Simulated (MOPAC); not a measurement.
# C8H10O (4-ethylphenol) at PM7-

Aim: the vertical ionisation energy of C8H10O (4-ethylphenol) at PM7-, from 2 runs. 

The calculation is run with MOPAC 23.2.5.

4 further runs of the same task are left out: 4 set aside as unsound or not needed.

**1. The molecule**

C8H10O: 19 atoms, total charge 0, spin state singlet. As SMILES, `CCc1ccc(O)cc1`. Geometry: optimised at PM7-. This is one conformer, not always the lowest.

Some bond lengths: C1–C2 1.532 Å, C2–C3 1.498 Å, C3–C4 1.395 Å, C4–C5 1.393 Å, C5–C6 1.395 Å, C6–O7 1.360 Å, C6–C8 1.399 Å, C3–C9 1.400 Å, C8–C9 1.388 Å, C1–H10 1.096 Å, C1–H11 1.096 Å, C1–H12 1.095 Å, C2–H13 1.109 Å, C2–H14 1.109 Å, C4–H15 1.089 Å, C5–H16 1.084 Å. Some angles: C1–C2–C3 110.2°, C2–C3–C4 120.1°, C2–C3–C9 120.0°, C4–C3–C9 119.9°, C3–C4–C5 120.6°, C4–C5–C6 118.2°, C5–C6–O7 122.5°, C5–C6–C8 122.4°, O7–C6–C8 115.1°, C6–C8–C9 118.2°.

**2. Vibrational wavenumbers at PM7-**

mol.mop reads:

```
THERMO(200,600,200) FORCE PM7- AUX(PRECISION=6) THREADS=1

CCc1ccc(O)cc1
C 1.915951 1 -1.166795 1 -1.555341 1
C 1.924181 1 -0.435738 1 -0.209593 1
C 0.532275 1 -0.027274 1 0.165604 1
C 0.035351 1 1.214545 1 -0.232284 1
C -1.261304 1 1.599997 1 0.101239 1
C -2.044162 1 0.712844 1 0.839399 1
O -3.320197 1 1.000773 1 1.212947 1
C -1.572918 1 -0.538845 1 1.249468 1
C -0.277272 1 -0.898729 1 0.903753 1
H 1.514489 1 -0.529009 1 -2.351487 1
H 1.291509 1 -2.067011 1 -1.514548 1
H 2.925278 1 -1.472795 1 -1.849111 1
H 2.593004 1 0.447010 1 -0.263293 1
H 2.367460 1 -1.086564 1 0.571220 1
H 0.664444 1 1.889818 1 -0.810776 1
H -1.647286 1 2.564534 1 -0.207224 1
H -3.607357 1 1.890929 1 0.900042 1
H -2.217678 1 -1.199499 1 1.822655 1
H 0.112482 1 -1.869413 1 1.208384 1
```

Command:

```console
$ mopac mol.mop
```

mol.out:

```text
MOPAC v23.2.5
PM7- CALCULATION RESULTS
[...]
           Empirical Formula: C8 H10 O  =    19 atoms
      MOLECULAR POINT GROUP   :   C1
[...]
 DIPOLE           X         Y         Z       TOTAL
 POINT-CHG.    -0.531    -1.216    -0.939     1.626
 HYBRID         0.132     0.508    -0.328     0.619
 SUM           -0.399    -0.708    -1.267     1.505
          GRADIENT NORM =   0.11875
[...]
          ZERO POINT ENERGY      94.660 KCAL/MOL
[...]
 FREQUENCY            31.96         C  1 -- C  2         +20.9% (999.0%)      0.0%
[...]
 FREQUENCY            93.85         C  1 -- C  2         +20.5% (489.0%)      0.0%
[...]
 FREQUENCY          2768.78         C  8 -- H 18         +69.5% ( 84.2%)    100.0%
[...]
 FREQUENCY          2773.03         C  5 -- H 16         +65.0% ( 81.4%)    100.0%
[...]
 FREQUENCY          2782.54         C  1 -- H 10         +33.0% ( 55.2%)     95.6%
[...]
 FREQUENCY          2799.17         O  7 -- H 17         +92.1% ( 95.9%)     98.8%
[...]
   TEMP. (K)   PARTITION FUNCTION   H.O.F.    ENTHALPY  HEAT CAPACITY ENTROPY
                                   KCAL/MOL   CAL/MOLE    CAL/K/MOL  CAL/K/MOL
 298.00  VIB.     0.2406D+03                  3727.5370    26.5625    23.4048
         ROT.     0.4566D+06                   888.2803     2.9808    28.8773
         INT.     0.1099D+09                  4615.8173    29.5434    52.2821
         TRA.     0.1305D+28                  1480.4672     4.9680    40.3126
         TOT.                      -34.023    6096.2845    34.5114    92.5947
 200.00  VIB.     0.3171D+02                  1606.8116    16.8974    14.9030
         ROT.     0.2511D+06                   596.1613     2.9808    27.6886
[...]
           FORCE CONSTANT IN CARTESIAN COORDINATES (Millidynes/A)
    ATOM   CHEMICAL       X               Y               Z
   NUMBER   SYMBOL  FORCE CONSTANT  FORCE CONSTANT  FORCE CONSTANT
      1       C        6.817195        6.439196        6.324417
      2       C        6.868217        7.467647        6.629562
      3       C        3.695272        9.984494       11.378267
      4       C        3.410404       10.111787       10.064213
      5       C        3.289179       10.103243       10.237775
      6       C        3.308134       10.601306       12.056094
      7       O        1.149995        6.883841        4.785590
      8       C        3.332438       10.393763        9.984839
      9       C        3.422134       10.242483        9.893565
     10       H        1.274390        1.339983        2.829061
[...]
 * JOB ENDED NORMALLY *
[...]
```

Wall time 0.83 s (1 thread of AMD EPYC 7R43 (Zen 3), shared host).

**3. The doublet cation: a single-point energy at PM7-**

run.mop reads:

```
UHF DISP CHARGE=1 1SCF PM7- AUX(PRECISION=6) THREADS=1
job C8H10O

C      1.915951 1    -1.166795 1    -1.555341 1
C      1.924181 1    -0.435738 1    -0.209593 1
C      0.532275 1    -0.027274 1     0.165604 1
C      0.035351 1     1.214545 1    -0.232284 1
C     -1.261304 1     1.599997 1     0.101239 1
C     -2.044162 1     0.712844 1     0.839399 1
O     -3.320197 1     1.000773 1     1.212947 1
C     -1.572918 1    -0.538845 1     1.249468 1
C     -0.277272 1    -0.898729 1     0.903753 1
H      1.514489 1    -0.529009 1    -2.351487 1
H      1.291509 1    -2.067011 1    -1.514548 1
H      2.925278 1    -1.472795 1    -1.849111 1
H      2.593004 1     0.447010 1    -0.263293 1
H      2.367460 1    -1.086564 1     0.571220 1
H      0.664444 1     1.889818 1    -0.810776 1
H     -1.647286 1     2.564534 1    -0.207224 1
H     -3.607357 1     1.890929 1     0.900042 1
H     -2.217678 1    -1.199499 1     1.822655 1
H      0.112482 1    -1.869413 1     1.208384 1
```

Command:

```console
$ mopac run.mop
```

run.out:

```text
MOPAC v23.2.5
PM7- CALCULATION RESULTS
[...]
           Empirical Formula: C8 H10 O  =    19 atoms
      MOLECULAR POINT GROUP   :   C1
[...]
     SCF FIELD WAS ACHIEVED
[...]
                              SUM =        162.65143 KCAL/MOL = FINAL HEAT OF FORMATION
          TOTAL ENERGY            =      -1404.56496 EV
          ELECTRONIC ENERGY       =      -6730.17595 EV
          CORE-CORE REPULSION     =       5325.61099 EV
          COSMO AREA              =        166.42 SQUARE ANGSTROMS
          COSMO VOLUME            =        163.38 CUBIC ANGSTROMS
          IONIZATION POTENTIAL    =         14.783917 EV
          ALPHA SOMO LUMO (EV)    =        -14.784 -5.602
          BETA  SOMO LUMO (EV)    =        -15.518 -8.107
          NO. OF ALPHA ELECTRONS  =         24
          NO. OF BETA  ELECTRONS  =         23
          MOLECULAR WEIGHT        =        122.1664         POINT GROUP:  C1
[...]
                             CARTESIAN COORDINATES
   1    C        1.915951000    -1.166795000    -1.555341000
   2    C        1.924181000    -0.435738000    -0.209593000
   3    C        0.532275000    -0.027274000     0.165604000
   4    C        0.035351000     1.214545000    -0.232284000
   5    C       -1.261304000     1.599997000     0.101239000
   6    C       -2.044162000     0.712844000     0.839399000
   7    O       -3.320197000     1.000773000     1.212947000
   8    C       -1.572918000    -0.538845000     1.249468000
   9    C       -0.277272000    -0.898729000     0.903753000
  10    H        1.514489000    -0.529009000    -2.351487000
  11    H        1.291509000    -2.067011000    -1.514548000
  12    H        2.925278000    -1.472795000    -1.849111000
  13    H        2.593004000     0.447010000    -0.263293000
[...]
              NET ATOMIC CHARGES AND DIPOLE CONTRIBUTIONS
  ATOM NO.   TYPE          CHARGE      No. of ELECS.   s-Pop       p-Pop
    1          C          -0.414164        4.4142     1.05233     3.36183
    2          C          -0.300815        4.3008     1.05993     3.24088
    3          C           0.164745        3.8353     1.10843     2.72683
    4          C          -0.090971        4.0910     1.10096     2.99001
    5          C          -0.216187        4.2162     1.09512     3.12107
    6          C           0.325242        3.6748     1.10884     2.56592
    7          O          -0.256416        6.2564     1.85258     4.40384
    8          C          -0.125550        4.1255     1.09804     3.02751
    9          C          -0.133553        4.1336     1.09787     3.03568
   10          H           0.157436        0.8426     0.84256
   11          H           0.158965        0.8410     0.84104
   12          H           0.183633        0.8164     0.81637
[...]
 DIPOLE           X         Y         Z       TOTAL
 POINT-CHG.    -0.681     1.286     0.075     1.457
 HYBRID        -0.694     0.542     0.117     0.889
 SUM           -1.375     1.828     0.192     2.296
[...]
                    (S**2)  =    0.798766
[...]
 * JOB ENDED NORMALLY *
[...]
```

Run time: 0.08 s. Hardware: 1 thread of AMD EPYC 7R43 (Zen 3), shared host.

**4. Results**

Level: PM7-.

| quantity | value |
| --- | --- |
| run 2, PM7-: heat of formation | -34.0 kcal/mol |
| run 2, PM7-: lowest harmonic wavenumber | 32 cm⁻¹ |
| run 2, PM7-: highest harmonic wavenumber | 2799 cm⁻¹ |
| run 2, PM7-: zero-point energy | 396.1 kJ/mol |
| doublet cation: total energy | -51.61681 Eh |
| doublet cation: HOMO energy (over α and β) | -14.78 eV |
| doublet cation: LUMO energy (over α and β) | -8.11 eV |
| doublet cation: heat of formation | 162.7 kcal/mol |
| doublet cation: ⟨S²⟩ | 0.799 |
| vertical ionisation energy (to the doublet cation) | 8.529 eV |

The vertical ionisation energy comes to 8.53 eV (197 kcal/mol). All 51 modes (run 2, PM7-) are real, so the shape is a minimum at this level.
